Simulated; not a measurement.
# TaNi3: fixed spin moment

Program: an electronic-structure code. Level of theory: DFT, LDA, PAW with the program's default frozen-core files, scalar-relativistic. These are calculated values, not measurements.

## (1) The starting structure

The structure is orthorhombic, space group Fmmm (No. 69). Conventional cell: a = 5.093 Å, b = 5.102 Å, c = 7.409 Å, α = 90.00°, β = 90.00°, γ = 90.00°. Ta (site symmetry mmm) has 12 Ni at 2.55 to 2.58 Å as nearest neighbours. Around Ni (site symmetry mmm) lie 4 Ta at 2.55 Å and 8 Ni at 2.58 Å. Ni (site symmetry 222) is surrounded by 8 Ni at 2.55 to 2.58 Å and 4 Ta at 2.58 Å.

Structure file:

```xyz
4
Lattice="0.0000 2.5511 3.7045 2.5464 0.0000 3.7045 2.5464 2.5511 0.0000" Properties=species:S:1:pos:R:3 pbc="T T T"
Ta    0.0000    0.0000    0.0000
Ni    2.5464    2.5511    3.7045
Ni    1.2732    1.2756    1.8523
Ni    3.8196    3.8267    5.5568
```

Atoms are numbered in the order of the input: Ta1, Ni2, Ni3, Ni4.

## (2) Free moments from the typed start, PAW

input.yaml reads:

```yaml
crystal:
  lattice:
    - [0.0, 2.5511481569, 3.7045443348]
    - [2.5463897099, 0.0, 3.7045443348]
    - [2.5463897099, 2.5511481569, 0.0]
  atoms:
    - { symbol: Ta, position: [0.0, 0.0, 0.0], spin: 0.6 }
    - { symbol: Ni, position: [0.5, 0.5, 0.5], spin: 1.5 }
    - { symbol: Ni, position: [0.25, 0.25, 0.25], spin: 1.5 }
    - { symbol: Ni, position: [0.75, 0.75, 0.75], spin: 1.5 }
magnetization:
  spin_polarized: true
kpoints:
  mp_grid: { grid: [8, 8, 8] }
scf:
  occupations: { method: fermi_dirac, width: 0.05 }
  lower_state_search: "off"
hamiltonian:
  xc: lda
  pseudopotentials: { kind: paw }
output:
  forces: true
  stress: true
  eigenvalues: true
  populations: true
  dos: { projected: true, de: 0.1, e_range: [-8, 5] }
  write_density: true
  write_potential: true
  elf: true
  volumetric_format: npy
```

The run is started by

```sh
> dft run input.yaml --threads 2 --pin off --max-ram 6144MiB --backend cpu --events-out ev --progress --plain --runs-dir out
```

What time and memory should one allow on 2 threads of Intel Xeon Platinum 8488C (Sapphire Rapids), shared host?

About 15 s, with a peak of 0.6 GiB.
